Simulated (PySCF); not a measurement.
# BHLYP/def2-TZVP (core potential) run of ZrO (SMILES [O][Zr])

Aim: the energy change on altering one bond length of ZrO at BHLYP/def2-TZVP (core potential), from 2 runs. Input form: a Python script.

The results are computed with PySCF 2.14.0.

4 further runs of the same task are left out: 4 set aside as unsound or not needed. Runs told in other sessions of the task aren't counted.

## (1) The structure to begin with

The species is ZrO (2 atoms), meant as a singlet with charge 0. SMILES: `[O][Zr]`. Geometry: the measured bond length.

Bond lengths: O1–Zr2 1.712 Å.

## (2) The energy at BHLYP/def2-TZVP (core potential)

Contents of input.py:

```python
# ZrO
from pyscf import gto, dft

molecule = gto.M(
    atom=[
    ('O', (0.000000, 0.000000, 0.000000)),
    ('Zr', (0.000000, 0.000000, 1.711600)),
],
    max_memory=1860,
    basis='def2-tzvp',
    ecp={'Zr': 'def2-svp'},
    charge=0,
    verbose=3,
)

calc0 = dft.RKS(molecule, xc='bhandhlyp')
calc0.grids.level = 5
calc0.conv_tol = 1e-10
calc0.kernel()
if not calc0.converged:
    calc0 = calc0.newton().run(calc0.mo_coeff, calc0.mo_occ)

e_tot = calc0.e_tot
print('Final energy', e_tot)
```

Command:

```
$ OMP_NUM_THREADS=1 python input.py
```

Output:

```text
converged SCF energy = -122.139397014355
Final energy -122.13939701435491
```

Wall time 5.1 s (1 thread of Arm Neoverse V1, shared host); peak memory 0.33 GiB.

## (3) The distorted shape at the same level

Contents of calc.py:

```python
from pyscf import gto, dft

mol = gto.Mole()
mol.atom = [
    ('O', (0.000000, 0.000000, -0.513500)),
    ('Zr', (0.000000, 0.000000, 1.711600)),
]
mol.ecp = {'Zr': 'def2-svp'}
mol.verbose = 3
mol.max_memory = 1860
mol.basis = 'def2-tzvp'
mol.build()

mf = dft.RKS(mol, xc='bhandhlyp')
mf.grids.level = 5
mf.conv_tol = 1e-10
mf.kernel()
if not mf.converged:
    mf = mf.newton().run(mf.mo_coeff, mf.mo_occ)

e_tot = mf.e_tot
print('Final energy', e_tot)
```

Command:

```
$ OMP_NUM_THREADS=1 python calc.py
```

Output:

```text
converged SCF energy = -122.005110682221
Final energy -122.0051106822207
```

Wall time 5.7 s (1 thread of Arm Neoverse V1, shared host); peak memory 0.33 GiB.

## (4) Outcome

At BHLYP/def2-TZVP (core potential):

| quantity | value |
| --- | --- |
| first shape: total energy | -122.13940 Eh |
| first shape: dipole moment | 2.94 D |
| first shape: HOMO energy | -5.91 eV |
| first shape: LUMO energy | -1.95 eV |
| first shape: HOMO–LUMO gap | 3.96 eV |
| distorted shape: total energy | -122.00511 Eh |
| distorted shape: dipole moment | 6.73 D |
| distorted shape: HOMO energy | -6.71 eV |
| distorted shape: LUMO energy | -2.85 eV |
| distorted shape: HOMO–LUMO gap | 3.86 eV |
| energy change with the O1–Zr2 bond stretched from 1.712 to 2.225 Å | 3.654 eV |

In words: With the O1–Zr2 bond stretched from 1.712 to 2.225 Å the energy rises by 3.65 eV (84 kcal/mol). The first shape isn't relaxed at this level, so the change isn't measured from a minimum.
